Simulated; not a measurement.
# WS: energy against volume, part 2 of 4

Aim, for WS: follow energy and moments against volume.

DFT PBE+U, scalar-relativistic, plane waves, PAW. Earlier steps stand in the parts before.

**3. V/V0 = 0.86, start: large parallel starting moments**

Input file input.yaml:

```yaml
crystal:
  lattice:
    - [3.0815591157, 0.0, 0.0]
    - [0.0, 3.0815591157, 0.0]
    - [0.0, 0.0, 3.0815591157]
  atoms:
    - { symbol: W, position: [0.0, 0.0, 0.0], spin: 2.5 }
    - { symbol: S, position: [0.5, 0.5, 0.5] }
basis:
  ecutwfc: 420
kpoints:
  mp_grid: { grid: [12, 12, 12] }
hamiltonian:
  xc: pbe
  hubbard: { sites: [{ species: W, l: d, u_eff: 6.2 }] }
scf:
  occupations: { method: gaussian, width: 0.02 }
output:
  forces: true
  stress: true
  eigenvalues: true
  populations: true
magnetization:
  spin_polarized: true
```

Command:

```
dft run input.yaml --threads 1 --pin off --max-ram 2560MiB --backend cpu --events-out ev --progress --plain --runs-dir out
```

Standard output:

```text
Warning: RAYON_NUM_THREADS=1 ignored (pool sized by the plan → 1); use --threads N
W: projections on atomic orbitals take those of the free atom [Kr 4d10 4f14] 5s2 5p6 5d4 6s2, of charge +0.00 (hamiltonian.pseudopotentials.projection_atoms); the dataset's partial waves leave at most 6.5e-5 of an orbital's norm unspanned inside its sphere
S: projections on atomic orbitals take those of the free atom [Ne] 3s2 3p4, of charge +0.00 (hamiltonian.pseudopotentials.projection_atoms); the dataset's partial waves leave at most 1.6e-7 of an orbital's norm unspanned inside its sphere
Engine: dft, x86_64-unknown-linux-gnu
Pseudopotentials: kind: paw
Pseudopotential: W, paw, valence charge 14, recommended cutoff 420 eV (normal), W.paw
Pseudopotential: S, paw, valence charge 6, recommended cutoff 420 eV (normal), S.paw
Functional definition: PBE
  parameter kappa = 0.804
  parameter beta = 0.06672455060314922
  exchange = pbe_x(kappa = kappa, mu = beta*pi^2/3)
  correlation = pbe_c(beta = beta)
Crystal: 2 atoms, lattice volume = 29.263 Å³
Basis set: ecut = 420 eV, 587 PW (Γ), exchange–correlation on 48×48×48 points (8 copies of the dense FFT grid, shifted against one another)
Bands: 16, of which v1, the nominal top of the filled ones, is band 10 counted from 1 (9 counted from 0)
Symmetry: 48 space group operations
Space group: Pm-3m (ITA 221), of the structure as read, at distance tolerance 3.1e-5 Å
Magnetic group: BNS 221.92 (UNI 1594), of the structure as read, at distance tolerance 3.1e-5 Å
k-points: 84 of 1728
Non-local potential: W, projectors of the file, l = 0: 3, l = 1: 2, l = 2: 2, l = 3: 1
Non-local potential: S, projectors of the file, l = 0: 2, l = 1: 2, l = 2: 2
PAW form: soft (Blöchl's): semilocal exchange-correlation on the pseudo side does not see the compensation charge
PAW one-centre angular grid: W, 590 points (default); XC on 64 Gauss nodes
PAW one-centre angular grid: S, 110 points (default); XC on 64 Gauss nodes
Initial density: superposition of atomic densities (chi_scale 0.1, normalization cell)
Starting moments: Σ|m| = 2.5 μB on 1 of 2 sites
Initial wavefunctions: pseudopotential atomic-orbital guess
Functional: x = pbe(κ = 0.804, μ = 0.2195149727645171), c = pbe(β = 0.06672455060314922)
iter 1 solved again at ethr=1.36e-3 eV; its pass at ethr=3.10e-3 eV (dr2=2.72e-1 eV) is discarded
SCF iter   1: F=—  HF=-11278.491506 eV  |F-HF|=—  |Δ(HF+E_count)|=         —  Δρ=5.13e-2 (↑5.13e-2 ↓4.86e-2)  dr2=2.76e-1  dr2_m=6.17e-1  M=2.214 μB ∫|m|=2.402 μB  β_m=0.30  ethr=1.36e-3  ⟨swp⟩=1.0  Hψ=18709  notcnv=0
preconditioner: auto → none  [insulator: Δε(μ)=0.027 eV  Ē_g=11.187 eV  σ=0.020 eV  W_gap=0.62  n_scr=6 (ndim 8)  ℏωp=23.8 eV  f_vac=0.000  D(μ)=0.75/eV (n_scr^D=6)  ε∞_Penn≈5.5]
SCF iter   2: F=—  HF=-11278.793730 eV  |F-HF|=—  |Δ(HF+E_count)|=   3.02e-1  Δρ=3.74e-2 (↑3.27e-2 ↓3.74e-2)  dr2=3.31e-2  dr2_m=3.15e-1  M=2.151 μB ∫|m|=2.432 μB  β_m=0.30  ethr=1.36e-3  ⟨swp⟩=2.8  Hψ=4633  notcnv=0
SCF iter   3: F=—  HF=-11279.032290 eV  |F-HF|=—  |Δ(HF+E_count)|=   2.39e-1  Δρ=2.75e-2 (↑2.35e-2 ↓2.75e-2)  dr2=1.70e-2  dr2_m=1.68e-1  M=2.142 μB ∫|m|=2.453 μB  β_m=0.30  ethr=1.66e-4  ⟨swp⟩=2.5  Hψ=5359  notcnv=0  defer=183
SCF iter   4: F=—  HF=-11279.175585 eV  |F-HF|=—  |Δ(HF+E_count)|=   1.43e-1  Δρ=1.95e-2 (↑1.90e-2 ↓1.95e-2)  dr2=4.04e-3  dr2_m=9.87e-2  M=2.078 μB ∫|m|=2.424 μB  β_m=0.30  ethr=8.52e-5  ⟨swp⟩=2.5  Hψ=4569  notcnv=0  defer=191
SCF iter   5: F=—  HF=-11279.263794 eV  |F-HF|=—  |Δ(HF+E_count)|=   8.82e-2  Δρ=1.51e-2 (↑1.45e-2 ↓1.51e-2)  dr2=2.76e-3  dr2_m=5.86e-2  M=2.010 μB ∫|m|=2.401 μB  β_m=0.30  ethr=2.02e-5  ⟨swp⟩=2.2  Hψ=4637  notcnv=0  defer=216
SCF iter   6: F=—  HF=-11279.322563 eV  |F-HF|=—  |Δ(HF+E_count)|=   5.88e-2  Δρ=1.12e-2 (↑1.09e-2 ↓1.12e-2)  dr2=1.25e-3  dr2_m=3.26e-2  M=2.002 μB ∫|m|=2.405 μB  β_m=0.30  ethr=1.38e-5  ⟨swp⟩=2.4  Hψ=5476  notcnv=0  defer=222
SCF iter   7: F=—  HF=-11279.357491 eV  |F-HF|=—  |Δ(HF+E_count)|=   3.49e-2  Δρ=8.81e-3 (↑8.81e-3 ↓8.03e-3)  dr2=2.30e-3  dr2_m=1.88e-2  M=1.997 μB ∫|m|=2.403 μB  β_m=0.30  ethr=6.24e-6  ⟨swp⟩=2.6  Hψ=5285  notcnv=0  defer=226
SCF iter   8: F=—  HF=-11279.377347 eV  |F-HF|=—  |Δ(HF+E_count)|=   1.99e-2  Δρ=6.57e-3 (↑6.43e-3 ↓6.57e-3)  dr2=8.10e-5  dr2_m=1.13e-2  M=1.967 μB ∫|m|=2.396 μB  β_m=0.30  ethr=6.24e-6  ⟨swp⟩=2.2  Hψ=4722  notcnv=0  defer=229
SCF iter   9: F=—  HF=-11279.391422 eV  |F-HF|=—  |Δ(HF+E_count)|=   1.41e-2  Δρ=5.11e-3 (↑5.11e-3 ↓4.98e-3)  dr2=1.44e-4  dr2_m=6.81e-3  M=1.955 μB ∫|m|=2.392 μB  β_m=0.30  ethr=4.05e-7  ⟨swp⟩=2.4  Hψ=5326  notcnv=0  defer=229
Mixer restart at iter 9: flushing history
spin-set hold released at iteration 9 (site moments contracting): the magnetisation degrees of freedom join the quasi-Newton model from the next iteration; the mixer history was flushed
SCF iter  10: F=—  HF=-11279.400030 eV  |F-HF|=—  |Δ(HF+E_count)|=   8.61e-3  Δρ=3.84e-3 (↑3.77e-3 ↓3.84e-3)  dr2=6.40e-5  dr2_m=3.88e-3  M=1.949 μB ∫|m|=2.394 μB  β_m=0.65  ethr=4.05e-7  ⟨swp⟩=2.2  Hψ=4680  notcnv=0  defer=229
SCF iter  11: F=—  HF=-11279.417249 eV  |F-HF|=—  |Δ(HF+E_count)|=   1.72e-2  Δρ=2.72e-3 (↑2.72e-3 ↓1.68e-3)  dr2=4.77e-3  dr2_m=7.96e-4  M=1.882 μB ∫|m|=2.356 μB  β_m=0.51  ethr=3.20e-7  ⟨swp⟩=3.2  Hψ=6259  notcnv=0  defer=230
SCF iter  12: F=—  HF=-11279.417965 eV  |F-HF|=—  |Δ(HF+E_count)|=   7.16e-4  Δρ=1.14e-3 (↑1.09e-3 ↓1.14e-3)  dr2=6.07e-5  dr2_m=3.24e-4  M=1.869 μB ∫|m|=2.352 μB  β_m=0.76  ethr=3.20e-7  ⟨swp⟩=2.6  Hψ=6013  notcnv=0  defer=233
SCF iter  13: F=—  HF=-11279.419510 eV  |F-HF|=—  |Δ(HF+E_count)|=   1.55e-3  Δρ=6.63e-4 (↑6.63e-4 ↓5.16e-4)  dr2=1.48e-4  dr2_m=7.12e-5  M=1.841 μB ∫|m|=2.320 μB  β_m=0.81  ethr=3.04e-7  ⟨swp⟩=2.6  Hψ=4977  notcnv=0  defer=231
SCF iter  14: F=—  HF=-11279.419670 eV  |F-HF|=—  |Δ(HF+E_count)|=   1.60e-4  Δρ=1.89e-4 (↑1.89e-4 ↓1.14e-4)  dr2=1.97e-6  dr2_m=5.26e-6  M=1.843 μB ∫|m|=2.318 μB  β_m=0.91  ethr=3.04e-7  ⟨swp⟩=2.0  Hψ=3983  notcnv=0  defer=231
SCF iter  15: F=—  HF=-11279.419704 eV  |F-HF|=—  |Δ(HF+E_count)|=   3.37e-5  Δρ=9.63e-5 (↑9.63e-5 ↓8.26e-5)  dr2=6.24e-7  dr2_m=2.02e-6  M=1.839 μB ∫|m|=2.312 μB  β_m=0.84  ethr=9.85e-9  ⟨swp⟩=2.8  Hψ=4438  notcnv=0  defer=231
SCF iter  16: F=—  HF=-11279.419712 eV  |F-HF|=—  |Δ(HF+E_count)|=   7.58e-6  Δρ=2.13e-5 (↑2.13e-5 ↓2.13e-5)  dr2=6.55e-8  dr2_m=1.04e-7  M=1.840 μB ∫|m|=2.313 μB  β_m=0.92  ethr=5.00e-10  ⟨swp⟩=6.7  Hψ=12265  notcnv=0
SCF iter  17: F=-11279.419712 eV  HF=-11279.419712 eV  |F-HF|=7.39e-9  |Δ(HF+E_count)|=   3.88e-7  Δρ=3.65e-6 (↑3.65e-6 ↓2.60e-6)  dr2=1.77e-9  dr2_m=2.25e-9  M=1.840 μB ∫|m|=2.313 μB  ethr=3.28e-10  ⟨swp⟩=4.1  Hψ=7878  notcnv=0
SCF 1 converged in 17 iterations: F = -11279.419712 eV  dr2 = 1.77e-9
SCF converged after 17 iterations
Magnetization: 1.8399 μB (10.9200 up, 9.0800 down)
Absolute magnetization: 2.3128 μB (∫|ρ↑−ρ↓|, with the PAW one-centre terms)
Spin contamination: 0.1480 ħ² per cell (⟨S²⟩ above its minimum at these occupations)
Per-site moments (μB) at R_I (Å): [(1.5337020073680787, 1.1008422469521306), (-0.21277505551686246, 1.1008422469521306)]
Free energy (F): -11279.419712 eV
Harris-Foulkes:  -11279.419712 eV  (|F-HF|=7.39e-9)
Internal energy: -11279.419652 eV  (E = F + TS)
E sigma→0 (E₀):  -11279.419682 eV
Entropy (-TS):   -0.000060 eV (-0.030 meV/atom)
Fermi energy:    18.449060 eV
--- Per-component energies (eV) ---
  E_band       = -83.850956
  E_kinetic    = 562.957771
  E_local      = -781.033313  (includes V_loc(G=0)·N_el)
  E_nonlocal   = 31.694434
  E_hartree    = 283.137923
  E_xc         = -365.385670
  E_vxc        = -328.212556  (∫ρ·V_xc dr)
  E_hubbard    = 5.903872  (on-site DFT+U / exact-exchange correction)
  E_vhub       = -3.887813  (the Hubbard potential's part of the band-sum identity)
  E_paw        = -9163.962703  (= ΣΔE_a)
  E_vpaw       = -131.644006  (= ΣTr[D̂ρ^β])
  E_aug_tail   = -0.000060  (compensation charges beyond the density's cutoff)
  E_ewald      = -1852.731906
  E_smearing   = -0.000060  (= −TS)
  E_closure    = 0.000000  (closes the sum)
  Σ components = -11279.419712   (vs F -11279.419712, Δ=0.00e0)
--- Forces (eV/Å), atoms counted from 1 ---
  atom   1  W      0.00000000    -0.00000000    -0.00000000
  atom   2  S      0.00000000    -0.00000000     0.00000000
  max |Σ_I F_I| component: 3.02e-30 eV/Å
--- Stress (GPa, compression-positive) ---
        7.139636       0.000000       0.000000
        0.000000       7.139636      -0.000000
        0.000000       0.000000       7.139636
  P = ⅓ Tr σ = 7.1396 GPa (71.396 kbar)
--- Band table (eV; the first three rows and the last of 168) ---
  k-point 0 ↑: bands = ["-56.0408", "-20.3494", "-20.3494", "-20.3494", "1.5150", "13.0715", "13.0715", "15.7459", "15.7459", "15.7459", "17.4182", "17.4182", "17.4182", "19.7949", "27.6763", "27.6763"]
  k-point 1 ↑: bands = ["-56.0400", "-20.3721", "-20.3474", "-20.3474", "1.6177", "12.8582", "13.1328", "15.3441", "15.3441", "15.5789", "17.4502", "17.8652", "17.8652", "20.3457", "27.2098", "27.9041"]
  k-point 2 ↑: bands = ["-56.0380", "-20.4332", "-20.3420", "-20.3420", "1.9152", "12.0436", "13.3078", "14.6468", "14.6468", "15.7634", "17.5395", "18.7087", "18.7087", "21.4346", "26.1454", "28.5642"]
  k-point 83 ↓: bands = ["-55.1934", "-19.4872", "-19.4872", "-19.4872", "5.4722", "11.3210", "11.3210", "11.3210", "21.1544", "21.1544", "21.1544", "22.4025", "22.4025", "25.5398", "25.5398", "25.5398"]
Occupation matrices written to <dir>
--- Löwdin populations: 2 sites ---
  site symbol       q [e]    m [muB]
     0      W     13.6793     2.1090
     1      S      6.1064    -0.3497
  spilling = 0.010719 (of n_electrons = 20.000000)
```

Wall time 23 s (1 thread of AMD EPYC (Zen 3), shared host); peak memory 0.4 GiB.

Read-out: -5639.7098 eV/atom at zero smearing, pressure 7.14 GPa and no gap on the mesh. Site moments in spheres: W +1.53, S -0.21 μB; cell moment 1.84 μB. The log warns that the count of filled bands differs between k-points.

**4. V/V0 = 0.92, start: large parallel starting moments**

input.yaml, as its differences from that of step 3:

```diff
@@ -2,5 +2,5 @@
   lattice:
-    - [3.0815591157, 0.0, 0.0]
-    - [0.0, 3.0815591157, 0.0]
-    - [0.0, 0.0, 3.0815591157]
+    - [3.1516184112, 0.0, 0.0]
+    - [0.0, 3.1516184112, 0.0]
+    - [0.0, 0.0, 3.1516184112]
   atoms:
@@ -22,2 +22,6 @@
   populations: true
+  write_density: true
+  write_potential: true
+  elf: true
+  volumetric_format: npy
 magnetization:
```

Command:

```
dft run input.yaml --threads 1 --pin off --max-ram 2560MiB --backend cpu --events-out ev --progress --plain --runs-dir out
```

Standard output:

```text
Warning: RAYON_NUM_THREADS=1 ignored (pool sized by the plan → 1); use --threads N
W: projections on atomic orbitals take those of the free atom [Kr 4d10 4f14] 5s2 5p6 5d4 6s2, of charge +0.00 (hamiltonian.pseudopotentials.projection_atoms); the dataset's partial waves leave at most 6.5e-5 of an orbital's norm unspanned inside its sphere
S: projections on atomic orbitals take those of the free atom [Ne] 3s2 3p4, of charge +0.00 (hamiltonian.pseudopotentials.projection_atoms); the dataset's partial waves leave at most 1.6e-7 of an orbital's norm unspanned inside its sphere
[... 9 set-up lines as earlier in the session ...]
Crystal: 2 atoms, lattice volume = 31.304 Å³
Basis set: ecut = 420 eV, 619 PW (Γ), exchange–correlation on 48×48×48 points (8 copies of the dense FFT grid, shifted against one another)
Bands: 16, of which v1, the nominal top of the filled ones, is band 10 counted from 1 (9 counted from 0)
[... 1 set-up line as earlier in the session ...]
Space group: Pm-3m (ITA 221), of the structure as read, at distance tolerance 3.2e-5 Å
Magnetic group: BNS 221.92 (UNI 1594), of the structure as read, at distance tolerance 3.2e-5 Å
k-points: 84 of 1728
[... 6 set-up lines as earlier in the session ...]
Starting moments: Σ|m| = 2.5 μB on 1 of 2 sites
[... 2 set-up lines as earlier in the session ...]
iter 1 solved again at ethr=1.53e-3 eV; its pass at ethr=3.10e-3 eV (dr2=3.06e-1 eV) is discarded
SCF iter   1: F=—  HF=-11278.588378 eV  |F-HF|=—  |Δ(HF+E_count)|=         —  Δρ=4.67e-2 (↑4.67e-2 ↓4.62e-2)  dr2=3.10e-1  dr2_m=5.70e-1  M=2.441 μB ∫|m|=2.628 μB  β_m=0.30  ethr=1.53e-3  ⟨swp⟩=1.0  Hψ=18700  notcnv=0
preconditioner: auto → none  [metal: Δε(μ)=0.003 eV  Ē_g=10.696 eV  σ=0.020 eV  W_gap=0.10  n_scr=6 (ndim 8)  ℏωp=23.0 eV  f_vac=0.000  D(μ)=1.90/eV (n_scr^D=18)  sad-step TF]
SCF iter   2: F=—  HF=-11278.858004 eV  |F-HF|=—  |Δ(HF+E_count)|=   2.70e-1  Δρ=3.43e-2 (↑3.21e-2 ↓3.43e-2)  dr2=8.67e-2  dr2_m=2.97e-1  M=2.390 μB ∫|m|=2.665 μB  β_m=0.30  ethr=1.53e-3  ⟨swp⟩=1.7  Hψ=3305  notcnv=0
SCF iter   3: F=—  HF=-11279.053512 eV  |F-HF|=—  |Δ(HF+E_count)|=   1.96e-1  Δρ=2.52e-2 (↑2.24e-2 ↓2.52e-2)  dr2=7.08e-3  dr2_m=1.59e-1  M=2.323 μB ∫|m|=2.685 μB  β_m=0.30  ethr=4.33e-4  ⟨swp⟩=2.3  Hψ=4862  notcnv=0  defer=155
SCF iter   4: F=—  HF=-11279.189579 eV  |F-HF|=—  |Δ(HF+E_count)|=   1.36e-1  Δρ=1.80e-2 (↑1.71e-2 ↓1.80e-2)  dr2=9.47e-4  dr2_m=8.78e-2  M=2.298 μB ∫|m|=2.707 μB  β_m=0.30  ethr=3.54e-5  ⟨swp⟩=2.5  Hψ=4976  notcnv=0  defer=173
SCF iter   5: F=—  HF=-11279.271799 eV  |F-HF|=—  |Δ(HF+E_count)|=   8.22e-2  Δρ=1.39e-2 (↑1.36e-2 ↓1.39e-2)  dr2=1.52e-3  dr2_m=5.39e-2  M=2.221 μB ∫|m|=2.676 μB  β_m=0.30  ethr=4.74e-6  ⟨swp⟩=2.1  Hψ=5299  notcnv=0  defer=179
SCF iter   6: F=—  HF=-11279.325913 eV  |F-HF|=—  |Δ(HF+E_count)|=   5.41e-2  Δρ=1.03e-2 (↑1.03e-2 ↓1.03e-2)  dr2=8.57e-4  dr2_m=3.01e-2  M=2.212 μB ∫|m|=2.687 μB  β_m=0.30  ethr=4.74e-6  ⟨swp⟩=2.0  Hψ=5105  notcnv=0  defer=179
SCF iter   7: F=—  HF=-11279.358979 eV  |F-HF|=—  |Δ(HF+E_count)|=   3.31e-2  Δρ=8.62e-3 (↑8.62e-3 ↓8.07e-3)  dr2=1.52e-3  dr2_m=1.98e-2  M=2.165 μB ∫|m|=2.661 μB  β_m=0.30  ethr=4.29e-6  ⟨swp⟩=2.4  Hψ=5349  notcnv=0  defer=184
SCF iter   8: F=—  HF=-11279.381748 eV  |F-HF|=—  |Δ(HF+E_count)|=   2.28e-2  Δρ=6.44e-3 (↑6.44e-3 ↓6.37e-3)  dr2=1.77e-4  dr2_m=1.17e-2  M=2.148 μB ∫|m|=2.664 μB  β_m=0.30  ethr=4.29e-6  ⟨swp⟩=2.2  Hψ=5179  notcnv=0  defer=191
SCF iter   9: F=—  HF=-11279.397213 eV  |F-HF|=—  |Δ(HF+E_count)|=   1.55e-2  Δρ=4.99e-3 (↑4.99e-3 ↓4.99e-3)  dr2=6.43e-4  dr2_m=7.07e-3  M=2.136 μB ∫|m|=2.666 μB  β_m=0.30  ethr=8.85e-7  ⟨swp⟩=2.1  Hψ=4870  notcnv=0  defer=191
[... 8 lines left out ...]
spin-set hold released at iteration 16 (site moments' squared step at or under half its running peak, from the soft ceiling on): the magnetisation degrees of freedom join the quasi-Newton model from the next iteration; the mixer history was flushed
[... 7 lines left out ...]
SCF iter  24: F=—  HF=-11279.441611 eV  |F-HF|=—  |Δ(HF+E_count)|=   5.11e-7  Δρ=3.46e-5 (↑3.10e-5 ↓3.46e-5)  dr2=9.68e-8  dr2_m=2.77e-7  M=1.974 μB ∫|m|=2.549 μB  β_m=0.93  ethr=5.00e-10  ⟨swp⟩=9.8  Hψ=16966  notcnv=0
iter 25 did not close the SCF: its close was put off for a magnetic moment that had not settled (scf_convergence_deferred on its scf_iter line)
SCF iter  25: F=-11279.441613 eV  HF=-11279.441612 eV  |F-HF|=5.25e-8  |Δ(HF+E_count)|=   1.15e-6  Δρ=8.81e-6 (↑7.56e-6 ↓8.81e-6)  dr2=2.87e-9  dr2_m=1.84e-8  M=1.974 μB ∫|m|=2.550 μB  β_m=0.90  ethr=4.84e-10  ⟨swp⟩=8.8  Hψ=15192  notcnv=0
SCF iter  26: F=-11279.441613 eV  HF=-11279.441613 eV  |F-HF|=1.00e-10  |Δ(HF+E_count)|=   7.55e-8  Δρ=3.47e-7 (↑3.47e-7 ↓3.36e-7)  dr2=6.97e-12  dr2_m=3.24e-11  M=1.974 μB ∫|m|=2.549 μB  ethr=1.44e-11  ⟨swp⟩=5.1  Hψ=12635  notcnv=0
SCF 1 converged in 26 iterations: F = -11279.441613 eV  dr2 = 6.97e-12
[... 1 set-up line as earlier in the session ...]
k-points: 189 of 1728
[... 1 set-up line as earlier in the session ...]
Starting moments: Σ|m| = 2.5 μB on 1 of 2 sites; this step starts from the density that it was given
SCF iter   1: F=—  HF=-11278.993120 eV  |F-HF|=—  |Δ(HF+E_count)|=         —  Δρ=4.09e-2 (↑4.09e-2 ↓5.53e-3)  dr2=3.52e-1  dr2_m=1.26e-1  M=1.730 μB ∫|m|=2.054 μB  ethr=5.00e-6  ⟨swp⟩=1.0  Hψ=51901  notcnv=0
preconditioner: auto → none  [metal: Δε(μ)=0.005 eV  Ē_g=10.900 eV  σ=0.020 eV  W_gap=0.15  n_scr=6 (ndim 8)  ℏωp=23.0 eV  f_vac=0.000  D(μ)=1.18/eV (n_scr^D=6)]
SCF iter   2: F=—  HF=-11279.314953 eV  |F-HF|=—  |Δ(HF+E_count)|=         —  Δρ=5.88e-3 (↑5.88e-3 ↓2.81e-3)  dr2=3.51e-2  dr2_m=1.04e-3  M=1.655 μB ∫|m|=2.062 μB  ethr=5.00e-6  ⟨swp⟩=1.0  Hψ=39934  notcnv=0
SCF iter   3: F=—  HF=-11279.328639 eV  |F-HF|=—  |Δ(HF+E_count)|=   1.37e-2  Δρ=2.35e-3 (↑2.35e-3 ↓9.81e-4)  dr2=5.71e-4  dr2_m=6.19e-4  M=1.701 μB ∫|m|=2.138 μB  ethr=5.00e-6  ⟨swp⟩=1.0  Hψ=19726  notcnv=0
SCF iter   4: F=—  HF=-11279.359531 eV  |F-HF|=—  |Δ(HF+E_count)|=   3.09e-2  Δρ=3.91e-3 (↑3.91e-3 ↓1.84e-3)  dr2=2.26e-3  dr2_m=1.64e-3  M=1.811 μB ∫|m|=2.294 μB  ethr=2.86e-6  ⟨swp⟩=1.0  Hψ=18686  notcnv=0
SCF iter   5: F=—  HF=-11279.441474 eV  |F-HF|=—  |Δ(HF+E_count)|=   8.19e-2  Δρ=3.53e-4 (↑3.53e-4 ↓2.96e-4)  dr2=2.18e-5  dr2_m=1.90e-5  M=1.972 μB ∫|m|=2.545 μB  ethr=2.86e-6  ⟨swp⟩=1.0  Hψ=21773  notcnv=0
SCF iter   6: F=—  HF=-11279.441612 eV  |F-HF|=—  |Δ(HF+E_count)|=   1.38e-4  Δρ=2.04e-5 (↑2.04e-5 ↓1.71e-5)  dr2=1.13e-7  dr2_m=7.42e-8  M=1.974 μB ∫|m|=2.550 μB  ethr=1.09e-7  ⟨swp⟩=1.0  Hψ=17333  notcnv=0
```

Run time: 2.8 min. Hardware: 1 thread of AMD EPYC (Zen 3), shared host.

It was stopped at the time limit.

(Continued in part 3 of 4.)
